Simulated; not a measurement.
# Bi6Te8Se: levels at named points

Aim: the gap, band edges and levels at named points of Bi6Te8Se.

Program: an electronic-structure code. Level of theory: DFT PBEsol, scalar-relativistic, plane waves, PAW. These are calculated values, not measurements.

That is the level of the relaxation; later steps name their own.

## (1) The system as given

The structure is monoclinic, space group Cm (No. 8). The conventional cell has a = 7.548 Å, b = 13.074 Å, c = 10.410 Å, α = 90.00°, β = 103.99°, γ = 90.00°. Bi (site symmetry m) has 6 Te at 3.05 to 3.23 Å as nearest neighbours. Bi (site symmetry 1) is surrounded by 6 Te at 3.05 to 3.23 Å. Around Bi (site symmetry m) lie 5 Te at 3.05 to 3.23 Å and 1 Se at 3.05 Å. Around Bi (site symmetry 1) lie 5 Te at 3.05 to 3.23 Å and 1 Se at 3.05 Å. Te (site symmetry m) has 6 Bi at 3.23 Å as nearest neighbours. Te (site symmetry 1) has 6 Bi at 3.23 Å as nearest neighbours. Se (site symmetry m) has 3 Bi at 3.05 Å as nearest neighbours. Around Te (site symmetry 1) lie 3 Bi at 3.05 Å. Only part of the 10 independent sites is listed.

Structure file:

```
Bi Te Se
1.0
     6.53713   -3.77421    0.00000
     0.00000   -7.54843    0.00000
     2.17904   -1.25807  -10.10097
Bi Te Se
6 8 1
Direct
  0.06667 0.66667 0.80000
  0.73333 0.33333 0.80000
  0.40000 0.00000 0.80000
  0.26667 0.66667 0.20000
  0.93333 0.33333 0.20000
  0.60000 0.00000 0.20000
  0.66667 0.66667 0.00000
  0.33333 0.33333 0.00000
  0.00000 0.00000 0.00000
  0.54283 0.33333 0.37150
  0.20950 0.00000 0.37150
  0.45717 0.66667 0.62850
  0.12383 0.33333 0.62850
  0.79050 0.00000 0.62850
  0.87617 0.66667 0.37150
```

(A quick probe on a coarse mesh, which set the mesh and smearing, is not shown.)

## (3) Coarse relaxation

input.yaml reads:

```yaml
crystal:
  lattice:
    - [6.53712815, -3.7742127, 0.0]
    - [0.0, -7.5484254, 0.0]
    - [2.17904272, -1.2580709, -10.10096759]
  atoms:
    - { symbol: Bi, position: [0.06666667, 0.66666667, 0.8] }
    - { symbol: Bi, position: [0.73333333, 0.33333333, 0.8] }
    - { symbol: Bi, position: [0.4, 0.0, 0.8] }
    - { symbol: Bi, position: [0.26666667, 0.66666667, 0.2] }
    - { symbol: Bi, position: [0.93333333, 0.33333333, 0.2] }
    - { symbol: Bi, position: [0.6, 1.0, 0.2] }
    - { symbol: Te, position: [0.66666667, 0.66666667, 0.0] }
    - { symbol: Te, position: [0.33333333, 0.33333333, 0.0] }
    - { symbol: Te, position: [0.0, 0.0, 0.0] }
    - { symbol: Se, position: [0.87616667, 0.66666667, 0.3715] }
    - { symbol: Te, position: [0.54283333, 0.33333333, 0.3715] }
    - { symbol: Te, position: [0.2095, 1.0, 0.3715] }
    - { symbol: Te, position: [0.45716667, 0.66666667, 0.6285] }
    - { symbol: Te, position: [0.12383333, 0.33333333, 0.6285] }
    - { symbol: Te, position: [0.7905, 0.0, 0.6285] }
basis:
  ecutwfc: 420
kpoints:
  mp_grid: { grid: [4, 4, 2] }
hamiltonian:
  xc: pbesol
scf:
  occupations: { method: gaussian, width: 0.1 }
output:
  forces: true
  stress: true
  eigenvalues: true
relax:
  adjacent_minimum: "off"
  f_tol: 0.05
  max_steps: 80
  cell: { stress_tol: 0.5 }
```

Run with:

```sh
dft run input.yaml --threads 4 --pin off --max-ram 10240MiB --backend cpu --events-out ev --progress --plain --runs-dir out
```

The session goes on with these runs: the relaxation; band edges over the whole zone; levels with PBEsol.

Q: Predict the outcome of this session. Wanted: relaxed cell; volume; formation energy; gap, PBEsol.

As calculated:

```
                                                               quantity                                                                         value
                                            relaxed cell (conventional)  a = 7.539 Å, b = 13.060 Å, c = 10.378 Å, α = 90.00°, β = 103.97°, γ = 90.00°
                                                   space group (0.01 Å)                                                                    Cm (No. 8)
                                                                 volume                                                                 33.05 Å³/atom
formation energy (elements from runs with the same settings, not shown)                                                                 -0.23 eV/atom
                                                            gap, PBEsol                                                               0.25 eV, direct
```

Relaxation lowered the volume by 0.5 %. At PBEsol the gap is 0.25 eV, from Γ to Γ. Spin-orbit coupling is left out, which matters for the bands of Bi, Te.

Run times: 5 timed runs behind this (inputs of 15 atoms) needed 31 s to 9.5 min of wall time each (median 3.1 min), on 4 threads of Intel Xeon at 2.7 GHz. For example: PBEsol single point, 31 s; PBEsol cell relaxation (2 runs), 3.1 to 8.3 min each. Each time covers all that its run computed. The hosts were shared, and the program was a development build.
